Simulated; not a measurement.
# MoSe: a scan of the volume, part 3 of 3

Aim, for MoSe: follow the energy without spin against volume.

DFT r2SCAN+U, scalar-relativistic, plane waves, PAW.

## Step 6: V/V0 = 1, start: no spin polarisation

input.yaml reads:

```yaml
crystal:
  lattice:
    - [4.0050742913, 0.0, 0.0]
    - [-2.0025371456, 3.4684960803, 0.0]
    - [0.0, 0.0, 6.8191364434]
  atoms:
    - { symbol: Mo, position: [0.0, 0.0, 0.0] }
    - { symbol: Mo, position: [0.0, 0.0, 0.5] }
    - { symbol: Se, position: [0.3333333333, 0.6666666667, 0.25] }
    - { symbol: Se, position: [0.6666666667, 0.3333333333, 0.75] }
basis:
  ecutwfc: 500
kpoints:
  mp_grid: { grid: [12, 12, 6] }
hamiltonian:
  xc: r2scan
  hubbard: { sites: [{ species: Mo, l: d, u_eff: 4.38 }] }
scf:
  occupations: { method: gaussian, width: 0.1 }
output:
  forces: true
  stress: true
  eigenvalues: true
  write_density: true
  write_potential: true
  elf: true
  volumetric_format: npy
```

Run with:

```console
$ dft run input.yaml --threads 1 --pin off --max-ram 2560MiB --backend cpu --events-out ev --progress --plain --runs-dir out
```

The program printed:

```text
Warning: RAYON_NUM_THREADS=1 ignored (pool sized by the plan → 1); use --threads N
Mo: projections on atomic orbitals take those of the free atom [Ar 3d10] 4s2 4p6 4d5 5s1, of charge +0.00 (hamiltonian.pseudopotentials.projection_atoms); the dataset's partial waves leave at most 6.0e-6 of an orbital's norm unspanned inside its sphere
Se: projections on atomic orbitals take those of the free atom [Ar] 3d10 4s2 4p4, of charge +0.00 (hamiltonian.pseudopotentials.projection_atoms); the dataset's partial waves leave at most 2.3e-6 of an orbital's norm unspanned inside its sphere
Engine: dft, x86_64-unknown-linux-gnu
Pseudopotentials: kind: paw
Pseudopotential: Mo, paw, valence charge 14, recommended cutoff 500 eV (meta_gga), Mo.paw
Pseudopotential: Se, paw, valence charge 16, recommended cutoff 500 eV (meta_gga), Se.paw
Functional definition: r2SCAN
  parameter k0 = 0.174
  parameter k1 = 0.065
  parameter a1 = 4.9479
  exchange = r2scan_x(k0 = k0, k1 = k1, a1 = a1)
  correlation = r2scan_c
Crystal: 4 atoms, lattice volume = 94.729 Å³
Basis set: ecut = 500 eV, 2407 PW (Γ), exchange–correlation on 120×120×200 points (64 copies of the dense FFT grid, shifted against one another)
Bands: 36, of which v1, the nominal top of the filled ones, is band 30 counted from 1 (29 counted from 0)
Symmetry: 24 space group operations
Space group: P63/mmc (ITA 194), of the structure as read, at distance tolerance 4.6e-5 Å
k-points: 76 of 864
Non-local potential: Mo, projectors of the file, l = 0: 3, l = 1: 2, l = 2: 2, l = 3: 1
Non-local potential: Se, projectors of the file, l = 0: 2, l = 1: 2, l = 2: 3, l = 3: 1
PAW form: soft (Blöchl's): semilocal exchange-correlation on the pseudo side does not see the compensation charge
PAW frozen core: Mo, regenerated for the run's functional (the file was generated under x = pbe(κ = 0.804, μ = 0.2195149727645171), c = pbe(β = 0.06672455060314922))
PAW frozen core: Se, regenerated for the run's functional (the file was generated under x = pbe(κ = 0.804, μ = 0.2195149727645171), c = pbe(β = 0.06672455060314922))
PAW one-centre angular grid: Mo, 590 points (default); XC on 160 Gauss nodes
PAW one-centre angular grid: Se, 590 points (default); XC on 160 Gauss nodes
Initial density: superposition of atomic densities (chi_scale 0.1, normalization cell, long waves of neutral atoms under a Hubbard term (reshape's long-wave potential 0.00 eV rms, cloud 2.74 Å wide))
Initial wavefunctions: pseudopotential atomic-orbital guess
Functional: x = r2scan, c = r2scan; τ floored in thin density (d = 2e-4 eV/Å³)
iter 1 solved again at ethr=2.73e-3 eV; its pass at ethr=3.10e-3 eV (dr2=1.64e0 eV) is discarded
SCF iter   1: F=—  HF=-20877.560785 eV  |F-HF|=—  |Δ(HF+E_count)|=         —  Δρ=4.18e-2  dr2=1.64e0  dr2_τ=1.20e-1  ethr=2.73e-3  ⟨swp⟩=1.0  Hψ=12185  notcnv=0
preconditioner: auto → Kerker (q_TF=auto, 2.528 Å⁻¹)  [metal: Δε(μ)=0.008 eV  Ē_g=6.111 eV  σ=0.100 eV  W_gap=0.05  n_scr=22 (ndim 8)  ℏωp=18.7 eV  f_vac=0.000  D(μ)=6.36/eV (n_scr^D=66)]
SCF iter   2: F=—  HF=-20878.181280 eV  |F-HF|=—  |Δ(HF+E_count)|=   6.20e-1  Δρ=3.75e-2  dr2=5.46e-1  dr2_τ=5.49e-2  ethr=2.73e-3  ⟨swp⟩=2.0  Hψ=3498  notcnv=0
SCF iter   3: F=—  HF=-20879.801955 eV  |F-HF|=—  |Δ(HF+E_count)|=    1.62e0  Δρ=3.27e-2  dr2=3.20e-1  dr2_τ=2.81e-2  ethr=9.10e-4  ⟨swp⟩=2.0  Hψ=4060  notcnv=0  defer=29
SCF iter   4: F=—  HF=-20881.124833 eV  |F-HF|=—  |Δ(HF+E_count)|=    1.32e0  Δρ=2.27e-2  dr2=1.96e-1  dr2_τ=1.43e-2  ethr=5.33e-4  ⟨swp⟩=2.0  Hψ=4860  notcnv=0  defer=56
SCF iter   5: F=—  HF=-20881.702140 eV  |F-HF|=—  |Δ(HF+E_count)|=   5.77e-1  Δρ=7.42e-3  dr2=4.06e-2  dr2_τ=5.56e-3  ethr=3.26e-4  ⟨swp⟩=2.2  Hψ=5642  notcnv=0  defer=96
SCF iter   6: F=—  HF=-20881.637157 eV  |F-HF|=—  |Δ(HF+E_count)|=   6.50e-2  Δρ=7.47e-3  dr2=2.68e-2  dr2_τ=2.08e-3  ethr=6.77e-5  ⟨swp⟩=2.0  Hψ=5095  notcnv=0  defer=104
SCF iter   7: F=—  HF=-20881.666001 eV  |F-HF|=—  |Δ(HF+E_count)|=   2.88e-2  Δρ=4.44e-3  dr2=1.03e-2  dr2_τ=1.06e-3  ethr=4.46e-5  ⟨swp⟩=2.1  Hψ=5421  notcnv=0  defer=103
SCF iter   8: F=—  HF=-20881.686915 eV  |F-HF|=—  |Δ(HF+E_count)|=   2.09e-2  Δρ=2.26e-3  dr2=1.61e-3  dr2_τ=1.25e-4  ethr=1.71e-5  ⟨swp⟩=2.0  Hψ=3536  notcnv=0  defer=103
SCF iter   9: F=—  HF=-20881.692392 eV  |F-HF|=—  |Δ(HF+E_count)|=   5.48e-3  Δρ=7.61e-4  dr2=3.24e-4  dr2_τ=1.64e-5  ethr=2.68e-6  ⟨swp⟩=2.1  Hψ=3758  notcnv=0  defer=102
SCF iter  10: F=—  HF=-20881.691934 eV  |F-HF|=—  |Δ(HF+E_count)|=   4.58e-4  Δρ=9.51e-4  dr2=4.90e-4  dr2_τ=3.02e-5  ethr=5.41e-7  ⟨swp⟩=2.0  Hψ=4925  notcnv=0  defer=104
SCF iter  11: F=—  HF=-20881.692582 eV  |F-HF|=—  |Δ(HF+E_count)|=   6.48e-4  Δρ=5.95e-4  dr2=1.68e-4  dr2_τ=4.96e-6  ethr=5.41e-7  ⟨swp⟩=1.9  Hψ=3272  notcnv=0  defer=106
SCF iter  12: F=—  HF=-20881.692906 eV  |F-HF|=—  |Δ(HF+E_count)|=   3.23e-4  Δρ=1.13e-4  dr2=7.64e-6  dr2_τ=2.23e-7  ethr=2.79e-7  ⟨swp⟩=2.0  Hψ=3338  notcnv=0  defer=105
SCF iter  13: F=—  HF=-20881.692919 eV  |F-HF|=—  |Δ(HF+E_count)|=   1.35e-5  Δρ=1.75e-5  dr2=2.02e-7  dr2_τ=5.93e-9  ethr=1.27e-8  ⟨swp⟩=2.0  Hψ=3919  notcnv=0  defer=110
SCF iter  14: F=-20881.692920 eV  HF=-20881.692920 eV  |F-HF|=1.24e-9  |Δ(HF+E_count)|=   2.41e-7  Δρ=2.30e-6  dr2=5.31e-9  dr2_τ=1.80e-10  ethr=1.67e-10  ⟨swp⟩=12.6  Hψ=17304  notcnv=0
SCF 1 converged in 14 iterations: F = -20881.692920 eV  dr2 = 5.31e-9
SCF converged after 14 iterations
Free energy (F): -20881.692920 eV
Harris-Foulkes:  -20881.692920 eV  (|F-HF|=1.24e-9)
Internal energy: -20881.692909 eV  (E = F + TS)
E sigma→0 (E₀):  -20881.692914 eV
Entropy (-TS):   -0.000011 eV (-0.003 meV/atom)
Fermi energy:    10.572561 eV
--- Per-component energies (eV) ---
  E_band       = -1121.628562
  E_kinetic    = 1108.212384
  E_local      = -6951.961131  (includes V_loc(G=0)·N_el)
  E_nonlocal   = -897.251109
  E_hartree    = 3089.853938
  E_xc         = -545.908994
  E_vxc        = -708.888527  (∫ρ·V_xc dr)
  E_hubbard    = 4.010591  (on-site DFT+U / exact-exchange correction)
  E_vhub       = -13.636686  (the Hubbard potential's part of the band-sum identity)
  E_paw        = -10287.873975  (= ΣΔE_a)
  E_vpaw       = 120.509942  (= ΣTr[D̂ρ^β])
  E_aug_tail   = -0.000413  (compensation charges beyond the density's cutoff)
  E_vtau       = 41.678858  (kinetic-family band-sum trace: ∫τ·v_τ [+ j·A + Jᵃ·Aᵃ] dr)
  E_ewald      = -6396.802251
  E_core_change = -3.971948  (= ΣΔE_core)
  E_smearing   = -0.000011  (= −TS)
  E_closure    = 0.000000  (closes the sum)
  Σ components = -20881.692920   (vs F -20881.692920, Δ=0.00e0)
--- Forces (eV/Å), atoms counted from 1 ---
  atom   1  Mo    -0.00000000    -0.00000000     0.00000000
  atom   2  Mo    -0.00000000    -0.00000000     0.00000000
  atom   3  Se     0.00000000     0.00000000    -0.00000000
  atom   4  Se    -0.00000000    -0.00000000     0.00000000
  max |Σ_I F_I| component: 1.16e-18 eV/Å
--- Stress (GPa, compression-positive) ---
      -10.038951       0.000000       0.000000
        0.000000     -10.038951       0.000000
        0.000000       0.000000      -9.995191
  P = ⅓ Tr σ = -10.0244 GPa (-100.244 kbar)
--- Band table (eV; the first three rows and the last of 76) ---
  k-point 0: bands = ["-52.0913", "-52.0799", "-37.6911", "-37.6911", "-37.6909", "-37.6909", "-37.6891", "-37.6889", "-37.6806", "-37.6806", "-37.6805", "-37.6805", "-25.8761", "-25.7663", "-25.2177", "-25.2177", "-25.2060", "-25.2060", "-3.3295", "-2.5345", "5.3483", "7.7196", "7.7196", "7.8856", "7.8856", "8.7307", "8.7307", "9.0812", "9.3857", "9.3857", "10.7341", "12.1245", "12.1245", "12.7896", "14.0326", "14.4739"]
  k-point 1: bands = ["-52.0911", "-52.0814", "-37.6911", "-37.6911", "-37.6909", "-37.6909", "-37.6890", "-37.6889", "-37.6806", "-37.6806", "-37.6805", "-37.6805", "-25.8683", "-25.7733", "-25.2170", "-25.2170", "-25.2068", "-25.2068", "-3.2833", "-2.5967", "5.5289", "7.7792", "7.7792", "7.9499", "7.9499", "8.6164", "8.6504", "8.6504", "9.2127", "9.2127", "10.9250", "12.3764", "12.3764", "13.2565", "13.4880", "14.8810"]
  k-point 2: bands = ["-52.0901", "-52.0847", "-37.6910", "-37.6910", "-37.6909", "-37.6909", "-37.6890", "-37.6889", "-37.6806", "-37.6806", "-37.6805", "-37.6805", "-25.8473", "-25.7926", "-25.2149", "-25.2149", "-25.2090", "-25.2090", "-3.1529", "-2.7586", "6.0368", "7.7113", "7.9459", "7.9459", "8.1413", "8.1413", "8.4437", "8.4437", "8.8378", "8.8378", "11.3506", "12.7016", "12.9767", "12.9767", "14.2626", "14.3836"]
  k-point 75: bands = ["-52.0865", "-52.0865", "-37.6913", "-37.6913", "-37.6911", "-37.6911", "-37.6889", "-37.6889", "-37.6802", "-37.6802", "-37.6801", "-37.6801", "-25.8141", "-25.8141", "-25.2313", "-25.2313", "-25.2298", "-25.2298", "-2.3350", "-2.3350", "5.6383", "5.6383", "6.5200", "6.5200", "7.5078", "7.5078", "8.2652", "8.2652", "10.3745", "10.3745", "12.6789", "12.6789", "12.9959", "12.9959", "14.8862", "14.8862"]
Occupation matrices written to <dir>
```

Wall time 37 s (1 thread of Intel Xeon Platinum 8488C (Sapphire Rapids), shared host); peak memory 0.95 GiB.

Density in a lattice plane of the grid's cell (edges 4.01 and 6.82 Å, at 0.000 of the third edge), which holds Mo.

Values in e/Å³, 12 rows by 8 columns:
```
3.63 2.15 0.37 0.13 0.11 0.13 0.37 2.15
0.19 0.20 0.19 0.20 0.22 0.20 0.19 0.20
0.08 0.11 0.17 0.25 0.30 0.25 0.16 0.11
0.19 0.20 0.19 0.20 0.22 0.20 0.19 0.20
3.68 2.20 0.37 0.13 0.11 0.13 0.37 2.20
6.29 4.83 0.58 0.11 0.07 0.11 0.58 4.83
3.68 2.20 0.37 0.13 0.11 0.13 0.37 2.20
0.19 0.20 0.19 0.20 0.22 0.20 0.19 0.20
0.08 0.11 0.16 0.25 0.30 0.25 0.17 0.11
0.19 0.20 0.19 0.20 0.22 0.20 0.19 0.20
3.63 2.15 0.37 0.13 0.11 0.13 0.37 2.15
6.20 4.89 0.59 0.10 0.07 0.10 0.59 4.89
```
Columns run along the first of these edges and rows up along the second, over one cell in 8 and 12 even steps from the bottom left corner. Atoms in the plane (fractional): Mo at (0.00, 0.00), Mo at (0.00, 0.50).

ELF in the same plane.

Ten even steps from '0' (0.02) to '9' (0.76):
```
79961111111699
67742234322477
00123566653210
00135788875310
00246788876420
00135778775310
00123566653210
67742234322477
79961111111699
37951000001597
79961111111699
67742234322477
00123566653210
00135778775310
00246788876420
00135788875310
00123566653210
67742234322477
79961111111699
26951000001596
```
Columns run along the first of these edges and rows up along the second, over one cell in 14 and 20 even steps from the bottom left corner. Atoms in the plane (fractional): Mo at (0.00, 0.00), Mo at (0.00, 0.50).

Both are smooth fields of the valence electrons: close to the nuclei they are not physical.

Outside the cores ELF peaks at 0.82 beside Se, off the lines to its neighbours, 1.0 Å from Se; 0.82 in the shell around Se, 0.9 Å from Se; 0.82 on the Se–Mo line, 0.9 Å from Se.

Result: -5220.4232 eV/atom at zero smearing, pressure -10.02 GPa and a gap of 0.36 eV on the mesh.

## Step 7: V/V0 = 1.04, start: no spin polarisation

Changes to input.yaml since step 6:

```diff
@@ -2,5 +2,5 @@
   lattice:
-    - [4.0050742913, 0.0, 0.0]
-    - [-2.0025371456, 3.4684960803, 0.0]
-    - [0.0, 0.0, 6.8191364434]
+    - [4.0577786812, 0.0, 0.0]
+    - [-2.0288893406, 3.5141394208, 0.0]
+    - [0.0, 0.0, 6.9088722136]
   atoms:
@@ -23,5 +23 @@
   eigenvalues: true
-  write_density: true
-  write_potential: true
-  elf: true
-  volumetric_format: npy
```

Run with:

```console
$ dft run input.yaml --threads 1 --pin off --max-ram 2560MiB --backend cpu --events-out ev --progress --plain --runs-dir out
```

The program printed, shortened:

```text
Warning: RAYON_NUM_THREADS=1 ignored (pool sized by the plan → 1); use --threads N
Mo: projections on atomic orbitals take those of the free atom [Ar 3d10] 4s2 4p6 4d5 5s1, of charge +0.00 (hamiltonian.pseudopotentials.projection_atoms); the dataset's partial waves leave at most 6.0e-6 of an orbital's norm unspanned inside its sphere
[...]
  atom   1  Mo     0.00000000    -0.00000000    -0.00000000
  atom   2  Mo     0.00000000    -0.00000000     0.00000000
  atom   3  Se    -0.00000000     0.00000000     0.00000000
  atom   4  Se    -0.00000000    -0.00000000     0.00000000
[...]
--- Stress (GPa, compression-positive) ---
      -11.061172       0.000000       0.000000
       -0.000000     -11.061172       0.000000
        0.000000       0.000000     -11.578516
  P = ⅓ Tr σ = -11.2336 GPa (-112.336 kbar)
--- Band table (eV; the first three rows and the last of 76) ---
[...]
Occupation matrices written to <dir>
```

It took 34 s on 1 thread of Intel Xeon Platinum 8488C (Sapphire Rapids), shared host; peak memory 0.99 GiB.

Read-out: -5220.3602 eV/atom at zero smearing, pressure -11.23 GPa and a gap of 0.59 eV on the mesh.

## Step 8: V/V0 = 1.1, start: no spin polarisation

Changes to input.yaml since step 7:

```diff
@@ -2,5 +2,5 @@
   lattice:
-    - [4.0577786812, 0.0, 0.0]
-    - [-2.0288893406, 3.5141394208, 0.0]
-    - [0.0, 0.0, 6.9088722136]
+    - [4.1343585518, 0.0, 0.0]
+    - [-2.0671792759, 3.5804595342, 0.0]
+    - [0.0, 0.0, 7.0392589551]
   atoms:
```

Run with:

```console
$ dft run input.yaml --threads 1 --pin off --max-ram 2560MiB --backend cpu --events-out ev --progress --plain --runs-dir out
```

The program printed, shortened:

```text
[...]
SCF converged after 14 iterations
Free energy (F): -20881.017967 eV
[...]
E sigma→0 (E₀):  -20881.017967 eV
Fermi energy:    9.210494 eV
[...]
--- Forces (eV/Å), atoms counted from 1 ---
  atom   1  Mo     0.00000000    -0.00000000    -0.00000000
  atom   2  Mo     0.00000000    -0.00000000     0.00000000
  atom   3  Se    -0.00000000     0.00000000     0.00000000
  atom   4  Se    -0.00000000    -0.00000000     0.00000000
[...]
--- Stress (GPa, compression-positive) ---
      -12.140677       0.000000       0.000000
        0.000000     -12.140677       0.000000
        0.000000       0.000000     -13.271167
  P = ⅓ Tr σ = -12.5175 GPa (-125.175 kbar)
--- Band table (eV; the first three rows and the last of 76) ---
[...]
Occupation matrices written to <dir>
```

It took 36 s on 1 thread of Intel Xeon Platinum 8488C (Sapphire Rapids), shared host; peak memory 1.1 GiB.

This run gives -5220.2545 eV/atom at zero smearing, pressure -12.52 GPa and a gap of 0.88 eV on the mesh.

## Step 9: V/V0 = 1.18, start: no spin polarisation

Changes to input.yaml since step 8:

```diff
@@ -2,5 +2,5 @@
   lattice:
-    - [4.1343585518, 0.0, 0.0]
-    - [-2.0671792759, 3.5804595342, 0.0]
-    - [0.0, 0.0, 7.0392589551]
+    - [4.2322493352, 0.0, 0.0]
+    - [-2.1161246676, 3.6652354395, 0.0]
+    - [0.0, 0.0, 7.2059301728]
   atoms:
```

Run with:

```console
$ dft run input.yaml --threads 1 --pin off --max-ram 2560MiB --backend cpu --events-out ev --progress --plain --runs-dir out
```

The program printed, shortened:

```text
[...]
SCF converged after 13 iterations
Free energy (F): -20880.399516 eV
[...]
E sigma→0 (E₀):  -20880.399516 eV
Fermi energy:    8.267963 eV
[...]
--- Forces (eV/Å), atoms counted from 1 ---
  atom   1  Mo     0.00000000     0.00000000     0.00000000
  atom   2  Mo     0.00000000     0.00000000     0.00000000
  atom   3  Se     0.00000000    -0.00000000    -0.00000000
  atom   4  Se    -0.00000000     0.00000000     0.00000000
[...]
--- Stress (GPa, compression-positive) ---
      -12.973813       0.000000       0.000000
       -0.000000     -12.973813       0.000000
        0.000000       0.000000     -14.618281
  P = ⅓ Tr σ = -13.5220 GPa (-135.220 kbar)
--- Band table (eV; the first three rows and the last of 76) ---
[...]
Occupation matrices written to <dir>
```

It took 41 s on 1 thread of Intel Xeon Platinum 8488C (Sapphire Rapids), shared host; peak memory 1.1 GiB.

This run gives -5220.0999 eV/atom at zero smearing, pressure -13.52 GPa and a gap of 1.17 eV on the mesh.

## Step 10: The sweep of the volume side by side

The cell is scaled evenly at fixed fractional positions; V0 is the volume of the base cell. Start: no spin polarisation.

```csv
V/V0,energy above the lowest (meV/atom),pressure (GPa)
0.80,0.00,1.9
0.86,6.95,-3.1
0.92,50.2,-6.6
0.96,94.5,-8.5
1.00,149,-10.0
1.04,212,-11.2
1.10,318,-12.5
1.18,473,-13.5
```

## Step 11: Outcome

What follows sums up all 3 parts.

| quantity | value |
| --- | --- |
| lowest point, start “no spin polarisation” | V/V0 = 0.80 |

In words: The pressure passes through zero near V/V0 = 0.823, about 19.49 Å³/atom. The base cell is magnetic, so this curve without spin is not the ground state's.
